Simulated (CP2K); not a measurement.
**GFN1-xTB run of InSiH4O (SMILES [SiH3][O][InH])**

What is the energy change on altering one bond length of InSiH4O at GFN1-xTB? 

The results are computed with CP2K 2026.2.

4 further runs of the same task are left out: 1 that didn't finish, 3 set aside as unsound or not needed.

### Step 1. The structure to begin with

The species is InSiH4O (7 atoms), meant as a doublet with charge 0. As SMILES, `[SiH3][O][InH]`. Geometry: relaxed at PBE0-D4/def2-TZVP. This is one conformer, not always the lowest.

Bond lengths: Si1–O2 1.625 Å, O2–In3 2.002 Å, Si1–H4 1.490 Å, Si1–H5 1.495 Å, Si1–H6 1.490 Å, In3–H7 1.772 Å. Angles: Si1–O2–In3 141.8°, O2–Si1–H4 110.7°, O2–Si1–H5 111.9°, O2–Si1–H6 110.7°, O2–In3–H7 112.6°, H4–Si1–H5 107.6°, H4–Si1–H6 108.2°, H5–Si1–H6 107.6°.

### Step 2. A single-point energy at GFN1-xTB

File gas.inp:

```
&GLOBAL
    PROJECT gas
    RUN_TYPE ENERGY
    PRINT_LEVEL MEDIUM
&END GLOBAL

&FORCE_EVAL
    METHOD Quickstep
    &DFT
        MULTIPLICITY 2
        LSD T
        &QS
            METHOD XTB
            EPS_DEFAULT 1.0E-10
            &XTB
                GFN_TYPE TBLITE
                &TBLITE
                    METHOD GFN1
                &END TBLITE
                CHECK_ATOMIC_CHARGES F
            &END XTB
        &END QS
        &POISSON
            PERIODIC NONE
            POISSON_SOLVER ANALYTIC
        &END POISSON
        &SCF
            SCF_GUESS ATOMIC
            EPS_SCF 1.0E-07
            MAX_SCF 150
            ADDED_MOS 4
            &DIAGONALIZATION
                ALGORITHM STANDARD
            &END DIAGONALIZATION
            &MIXING
                METHOD DIRECT_P_MIXING
                ALPHA 0.4
            &END MIXING
        &END SCF
        &PRINT
            &MOMENTS
                PERIODIC F
                REFERENCE COM
                MAX_MOMENT 1
            &END MOMENTS
            &MO ON
                ENERGIES T
                OCCUPATION_NUMBERS T
                NDIGITS 6
                &EACH
                    QS_SCF 0
                &END EACH
                ADD_LAST NUMERIC
            &END MO
            &HIRSHFELD OFF
            &END HIRSHFELD
        &END PRINT
    &END DFT
    &SUBSYS
        &CELL
            ABC 20.9 19.7 18.8
            PERIODIC NONE
        &END CELL
        &COORD
            Si     9.226000    10.629400     9.284950
            O     10.404600     9.693800     9.897250
            In    12.285400     9.104100     9.548250
            H      8.008000     9.820200     8.997650
            H      9.642700    11.288400     8.009950
            H      8.853200    11.704500    10.247350
            H     12.892000     7.995500    10.790050
        &END COORD
    &END SUBSYS
&END FORCE_EVAL
```

Started as:

```console
OMP_NUM_THREADS=1 cp2k.psmp -i gas.inp > gas.out 2>&1
```

Log, shortened:

```text
CP2K| version string:                                       CP2K version 2026.2
[...]
 GLOBAL| Method name                                                        CP2K
[...]
 GLOBAL| Run type                                                         ENERGY
[...]
                             - Atoms:                                          7
[...]
                             - Spherical basis functions:                     30
[...]
 Number of electrons:                                                          9
[...]
  *** SCF run converged in    18 steps ***
[...]
  Fermi energy:                                                -0.34914735135207
[...]
 TB_DIPOLE| Moment [Debye]          4.29909143      -1.44947812      -0.64944167
 TB_DIPOLE| Derivative [a.u.]       0.00000000       0.00000000       0.00000000
[...]
 ENERGY| Total FORCE_EVAL ( QS ) energy [hartree]            -10.298870763931387
[...]
```

Wall time 0.49 s (1 thread of Arm Neoverse N1, shared host); peak memory 0.14 GiB.

### Step 3. The distorted shape, same level

File gas.inp:

```
&global
  project_name gas
  run_type ENERGY
  print_level MEDIUM
&end global

&force_eval
  method QUICKSTEP
  &dft
    multiplicity 2
    uks T
    &qs
      method XTB
      eps_default 1.0E-10
      &xtb
        gfn_type TBLITE
        &tblite
          method GFN1
        &end tblite
        check_atomic_charges F
      &end xtb
    &end qs
    &poisson
      periodic NONE
      poisson_solver ANALYTIC
    &end poisson
    &scf
      scf_guess ATOMIC
      eps_scf 1.0E-07
      max_scf 150
      added_mos 4
      &diagonalization
        algorithm STANDARD
      &end diagonalization
      &mixing
        method DIRECT_P_MIXING
        alpha 0.4
      &end mixing
    &end scf
    &print
      &moments
        periodic F
        reference COM
        max_moment 1
      &end moments
      &mo ON
        energies T
        occupation_numbers T
        ndigits 6
        &each
          qs_scf 0
        &end each
        add_last NUMERIC
      &end mo
      &hirshfeld OFF
      &end hirshfeld
    &end print
  &end dft
  &subsys
    &cell
      abc 20.9 19.9 18.8
      periodic NONE
    &end cell
    &coord
      Si     9.226000    10.621881     9.284950
      O     10.404600     9.686282     9.897250
      In    12.285400     9.096582     9.548250
      H      8.008000     9.812682     8.997650
      H      9.642700    11.280882     8.009950
      H      8.778634    11.912018    10.439846
      H     12.892000     7.987981    10.790050
    &end coord
  &end subsys
&end force_eval
```

Started as:

```console
OMP_NUM_THREADS=1 cp2k.psmp -i gas.inp > gas.out 2>&1
```

Log, shortened:

```text
CP2K| version string:                                       CP2K version 2026.2
[...]
 GLOBAL| Method name                                                        CP2K
[...]
 GLOBAL| Run type                                                         ENERGY
[...]
                             - Atoms:                                          7
[...]
                             - Spherical basis functions:                     30
[...]
 Number of electrons:                                                          9
[...]
  *** SCF run converged in    17 steps ***
[...]
  Fermi energy:                                                -0.34919663349371
[...]
 TB_DIPOLE| Moment [Debye]          4.27765659      -1.72137876      -0.98369851
 TB_DIPOLE| Derivative [a.u.]       0.00000000       0.00000000       0.00000000
[...]
 ENERGY| Total FORCE_EVAL ( QS ) energy [hartree]            -10.277871587828807
[...]
```

Wall time 0.46 s (1 thread of Arm Neoverse N1, shared host); peak memory 0.14 GiB.

### Step 4. Outcome

At GFN1-xTB:

```
                                                          quantity         value
                                         first shape: total energy  -10.29887 Eh
            first shape: dipole moment (from atomic charges alone)        4.58 D
                   first shape: HOMO energy (highest over α and β)      -9.95 eV
                    first shape: LUMO energy (lowest over α and β)      -9.05 eV
                                     distorted shape: total energy  -10.27787 Eh
        distorted shape: dipole moment (from atomic charges alone)        4.71 D
               distorted shape: HOMO energy (highest over α and β)      -9.96 eV
                distorted shape: LUMO energy (lowest over α and β)      -9.05 eV
energy change with the Si1–H6 bond stretched from 1.490 to 1.788 Å      0.571 eV
```

What this shows: With the Si1–H6 bond stretched from 1.490 to 1.788 Å the energy rises by 0.57 eV (13.2 kcal/mol). The first shape isn't relaxed at this level, so the change isn't measured from a minimum. The dipole (first shape) comes from point charges on the atoms alone, without atomic dipoles, so it is partial. The dipole (distorted shape) comes from point charges on the atoms alone, without atomic dipoles, so it is partial.
